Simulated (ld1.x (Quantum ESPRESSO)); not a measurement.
# How the radius of the local potential shapes a PAW potential for Ag, part 2 of 2

Aim: generate and test one potential in full, then change the radius of the local potential and see what happens to hardness, ghosts and transferability.

ld1.x (Quantum ESPRESSO) 7.5; first potential BP86, scalar-relativistic. Earlier steps stand in the parts before.

## Step 6: Changed: radius of the local potential (bohr) = 1.66

Ag.in reads:

```
 &input
   title='Ag', zed=47., rel=1, dft='BP', iswitch=3,
   config='[Kr] 4d8 5s0 5p0',
   nld=3, rlderiv=2.05, eminld=-12.0, emaxld=5.0, deld=0.04
 /
 &inputp
   pseudotype=3, lpaw=.true., tm=.true., lloc=-1, rcloc=1.66,
   nlcc=.true., new_core_ps=.true., rcore=1.10,
   which_augfun='BESSEL', rmatch_augfun=1.25,
   file_pseudopw='Ag.UPF', file_wfcaegen='ae.wfc', file_wfcncgen='nc.wfc', file_beta='beta', file_chi='chi', file_wfcusgen='us.wfc'
 /
6
4S  1  0   2.00   0.00  1.30  1.80  0.0
5S  2  0   0.00   0.00  1.30  1.80  0.0
4P  2  1   6.00   0.00  1.30  1.55  0.0
5P  3  1   0.00   0.00  1.30  1.55  0.0
4D  3  2   8.00   0.00  1.55  1.90  0.0
4D  3  2   0.00  -2.50  1.55  1.90  0.0
 &test
   configts(1)='4s2 4p6 4d8 5s0 5p0'
 /
```

Run with:

```bash
$ ld1.x < Ag.in > Ag.out
```

Output in Ag.out (without the banner and most projector matrices):

```text
     Program LD1 v.7.5
     [... all-electron run as in step 2 ...]


     --------------------- Generating PAW atomic setup --------------------

      Generating local potential from pseudized AE potential:
      Matching radius rcloc =   1.6600

      Local pseudo, rcloc= 1.648 Estimated cut-off energy=     8.59 Ry

      Computing core charge for nlcc:

       r > 1.11 : true rho core
      Core charge pseudized with two Bessel functions
      Integrated core pseudo-charge :   0.85
      Wfc-us  4S rcutus= 1.822  Estimated cut-off energy=    17.58 Ry
      Wfc-us  5S rcutus= 1.822  Estimated cut-off energy=    36.17 Ry
      Wfc-us  4P rcutus= 1.568  Estimated cut-off energy=    34.81 Ry
      Wfc-us  5P rcutus= 1.568  Estimated cut-off energy=    64.98 Ry
      Wfc-us  4D rcutus= 1.915  Estimated cut-off energy=    32.60 Ry
      Wfc-us  4D rcutus= 1.915  Estimated cut-off energy=    43.07 Ry

     Required augmentation: BESSEL   radius:    1.250000
     Suggested rho cutoff for augmentation:  63.33 Ry

     Estimated PAW energy = -554.383567 Ryd

     The PAW screened D coefficients
    -0.55633     6.17123     0.00000     0.00000     0.00000     0.00000
     6.17123     6.15549     0.00000     0.00000     0.00000     0.00000
     0.00000     0.00000    -2.04523     0.78105     0.00000     0.00000
     0.00000     0.00000     0.78105     0.00793     0.00000     0.00000
     0.00000     0.00000     0.00000     0.00000    -2.01766    -1.09048
     0.00000     0.00000     0.00000     0.00000    -1.09048    -0.60498

     The PAW descreened D coefficients (US)
     2.95282    -0.66266     0.00000     0.00000     0.00000     0.00000
    -0.66266    -3.03769     0.00000     0.00000     0.00000     0.00000
     0.00000     0.00000     0.32908    -2.09004     0.00000     0.00000
     0.00000     0.00000    -2.09004    -3.34172     0.00000     0.00000
     0.00000     0.00000     0.00000     0.00000     4.95811     2.77698
     0.00000     0.00000     0.00000     0.00000     2.77698     1.53828

     ------------------- End of pseudopotential generation -------------------

     [... all-electron run as in step 2 ...]


     Computing logarithmic derivative in   2.05160
     Computing logarithmic derivative in   2.05160
     Computing the partial wave expansion
     R is outside the sphere for l=    0 j= 0.00
     R is outside the sphere for l=    0 j= 0.00
     R is outside the sphere for l=    1 j= 0.00
     R is outside the sphere for l=    1 j= 0.00
     R is outside the sphere for l=    2 j= 0.00
     R is outside the sphere for l=    2 j= 0.00

     ---------------------- Testing the pseudopotential ----------------------

     Ag
     scalar relativistic calculation

     atomic number is 47.00   valence charge is 19.00
     dft = SLA  PZ   B88  P86   lsd =0 sic =0 latt =0  beta=0.20 tr2=1.0E-14
     mesh =1237 r(mesh) =  99.46963 xmin = -7.00 dx = 0.01250

     n l     nl             e AE (Ry)        e PS (Ry)    De AE-PS (Ry)
     1 0     4S   1( 2.00)       -9.83358       -9.83358        0.00000
     2 1     4P   1( 6.00)       -7.12273       -7.12273        0.00000
     3 2     4D   1( 8.00)       -3.22058       -3.22059        0.00000
     2 0     5S   1( 0.00)       -2.30113       -2.30114        0.00001
     3 1     5P   1( 0.00)       -1.72091       -1.72090       -0.00001

     eps = 9.0E-15  iter = 18

     Etot =  -10629.248391 Ry,   -5314.624195 Ha, -144618.291732 eV
     Etotps =  -554.383557 Ry,    -277.191778 Ha,   -7542.772543 eV

     Ekin =     387.875476 Ry,     193.937738 Ha,    5277.314697 eV
     Encl =    -854.154336 Ry,    -427.077168 Ha,  -11621.361772 eV
     Ehrt =     209.640435 Ry,     104.820217 Ha,    2852.303422 eV
     Ecxc =    -297.745132 Ry,    -148.872566 Ha,   -4051.028890 eV
     (Ecc =      -1.106954 Ry,      -0.553477 Ha,     -15.060873 eV)

     ---------------------- End of pseudopotential test ----------------------
```

Wall time 2.5 s (1 thread, shared host). (Generation and the later configuration tests together.)

The test run was repeated on this file; only its results are given.

7 tests gave no usable energy difference (4s2 4p6 4d10 5s1 5p0; 4s2 4p6 4d10 5s0 5p0; 4s2 4p6 4d9 5s0 5p0; 4s2 4p6 4d10 5s0 5p1; others); the test run stopped with "negative rho".

Compared with the first run, the loose cutoff is 40 Ry, the bound ghost is gone, the overlap operator is now positive definite and the phase difference near zero goes from 0.06 to 0.02 rad.

## Step 7: Now with radius of the local potential (bohr) = 2.02

Changes to Ag.in since step 6:

```diff
@@ -3,6 +3,6 @@
    config='[Kr] 4d8 5s0 5p0',
-   nld=3, rlderiv=2.05, eminld=-12.0, emaxld=5.0, deld=0.04
+   nld=3, rlderiv=2.20, eminld=-12.0, emaxld=5.0, deld=0.04
  /
  &inputp
-   pseudotype=3, lpaw=.true., tm=.true., lloc=-1, rcloc=1.66,
+   pseudotype=3, lpaw=.true., tm=.true., lloc=-1, rcloc=2.02,
    nlcc=.true., new_core_ps=.true., rcore=1.10,
```

Run with:

```bash
$ ld1.x < Ag.in > Ag.out
```

The output, Ag.out (without the banner and most projector matrices):

```text
     Program LD1 v.7.5
     [... all-electron run as in step 2 ...]


     --------------------- Generating PAW atomic setup --------------------

      Generating local potential from pseudized AE potential:
      Matching radius rcloc =   2.0200

      Local pseudo, rcloc= 2.013 Estimated cut-off energy=     5.68 Ry

      Computing core charge for nlcc:

       r > 1.11 : true rho core
      Core charge pseudized with two Bessel functions
      Integrated core pseudo-charge :   0.85
      Wfc-us  4S rcutus= 1.822  Estimated cut-off energy=    17.58 Ry
      Wfc-us  5S rcutus= 1.822  Estimated cut-off energy=    36.17 Ry
      Wfc-us  4P rcutus= 1.568  Estimated cut-off energy=    34.81 Ry
      Wfc-us  5P rcutus= 1.568  Estimated cut-off energy=    64.98 Ry
      Wfc-us  4D rcutus= 1.915  Estimated cut-off energy=    32.60 Ry
      Wfc-us  4D rcutus= 1.915  Estimated cut-off energy=    43.07 Ry

     Required augmentation: BESSEL   radius:    1.250000
     Suggested rho cutoff for augmentation:  63.33 Ry

     Estimated PAW energy = -554.383567 Ryd

     The PAW screened D coefficients
    -3.47598     3.14613     0.00000     0.00000     0.00000     0.00000
     3.14613     2.41255     0.00000     0.00000     0.00000     0.00000
     0.00000     0.00000    -4.22697    -0.67032     0.00000     0.00000
     0.00000     0.00000    -0.67032    -1.22054     0.00000     0.00000
     0.00000     0.00000     0.00000     0.00000    -2.58785    -1.44300
     0.00000     0.00000     0.00000     0.00000    -1.44300    -0.82610

     The PAW descreened D coefficients (US)
    -0.29215    -1.53263     0.00000     0.00000     0.00000     0.00000
    -1.53263    -3.81993     0.00000     0.00000     0.00000     0.00000
     0.00000     0.00000    -2.15973    -2.66369     0.00000     0.00000
     0.00000     0.00000    -2.66369    -3.57109     0.00000     0.00000
     0.00000     0.00000     0.00000     0.00000     2.88196     1.58551
     0.00000     0.00000     0.00000     0.00000     1.58551     0.85076

     ------------------- End of pseudopotential generation -------------------

     [... all-electron run as in step 2 ...]


     Computing logarithmic derivative in   2.21139
     Computing logarithmic derivative in   2.21139
     Computing the partial wave expansion
     R is outside the sphere for l=    0 j= 0.00
     R is outside the sphere for l=    0 j= 0.00
     R is outside the sphere for l=    1 j= 0.00
     R is outside the sphere for l=    1 j= 0.00
     R is outside the sphere for l=    2 j= 0.00
     R is outside the sphere for l=    2 j= 0.00

     ---------------------- Testing the pseudopotential ----------------------

     Ag
     scalar relativistic calculation

     atomic number is 47.00   valence charge is 19.00
     dft = SLA  PZ   B88  P86   lsd =0 sic =0 latt =0  beta=0.20 tr2=1.0E-14
     mesh =1237 r(mesh) =  99.46963 xmin = -7.00 dx = 0.01250

     n l     nl             e AE (Ry)        e PS (Ry)    De AE-PS (Ry)
     1 0     4S   1( 2.00)       -9.83358       -9.83358        0.00000
     2 1     4P   1( 6.00)       -7.12273       -7.12273        0.00000
     3 2     4D   1( 8.00)       -3.22058       -3.22059        0.00000
     2 0     5S   1( 0.00)       -2.30113       -2.30114        0.00001
     3 1     5P   1( 0.00)       -1.72091       -1.72091        0.00000

     eps = 4.4E-15  iter =  8

     Etot =  -10629.248391 Ry,   -5314.624195 Ha, -144618.291732 eV
     Etotps =  -554.383560 Ry,    -277.191780 Ha,   -7542.772594 eV

     Ekin =     387.875417 Ry,     193.937709 Ha,    5277.313894 eV
     Encl =    -854.154274 Ry,    -427.077137 Ha,  -11621.360931 eV
     Ehrt =     209.640426 Ry,     104.820213 Ha,    2852.303306 eV
     Ecxc =    -297.745130 Ry,    -148.872565 Ha,   -4051.028862 eV
     (Ecc =      -1.106954 Ry,      -0.553477 Ha,     -15.060873 eV)

     ---------------------- End of pseudopotential test ----------------------
```

It took 1 s on 1 thread, shared host. This counts the later configuration tests of the new file too.

The test run was repeated on this file; only its results are given.

7 tests gave no usable energy difference (4s2 4p6 4d10 5s1 5p0; 4s2 4p6 4d10 5s0 5p0; 4s2 4p6 4d9 5s0 5p0; 4s2 4p6 4d10 5s0 5p1; others); the test run stopped with "negative rho".

Against the first potential, the loose cutoff is 40 Ry, the bound ghost is gone, the overlap operator is now positive definite and the phase difference near zero goes from 0.06 to 0.04 rad.

## Step 8: Comparison

The summary covers parts 1 to 2.

Cutoffs, loose and tight: the cutoffs (Ry, on a coarse ladder) from which the occupation-weighted sum of valence levels, in a spherical-Bessel basis at the reference potential, stays within 10 and 1 mRy of its value at 400 Ry; empty and scattering waves don't count. Test errors are all-electron less pseudo. The phase difference is the largest within 1 Ry of zero, over the channels with partial waves. A dash means not determined.

```csv
radius of the local potential (bohr),outcome,"cutoff, loose","cutoff, tight",bound ghosts,largest test error (meV),phase difference near zero (rad),lowest overlap eigenvalue (Bessel basis)
1.1 (first),"generated, overlap not positive",–,–,d (p not tested),none usable,0.064,-0.071
1.66,generated,40 Ry,70 Ry,none,none usable,0.022,0.022
2.02,generated,40 Ry,70 Ry,none,none usable,0.036,0.091
```

In words: The loose cutoff is 40 Ry at 1.66 and 40 Ry at 2.02. The overlap operator is not positive at 1.1. Bound ghosts show at 1.1.

The first potential by itself. It has a bound ghost (d), a state that the atom doesn't have, and that rules the file out. The overlap operator is not positive definite in p, so a plane-wave run would break down once the basis is large enough. The test run broke off, so later configurations gave nothing; no test gave an energy difference.
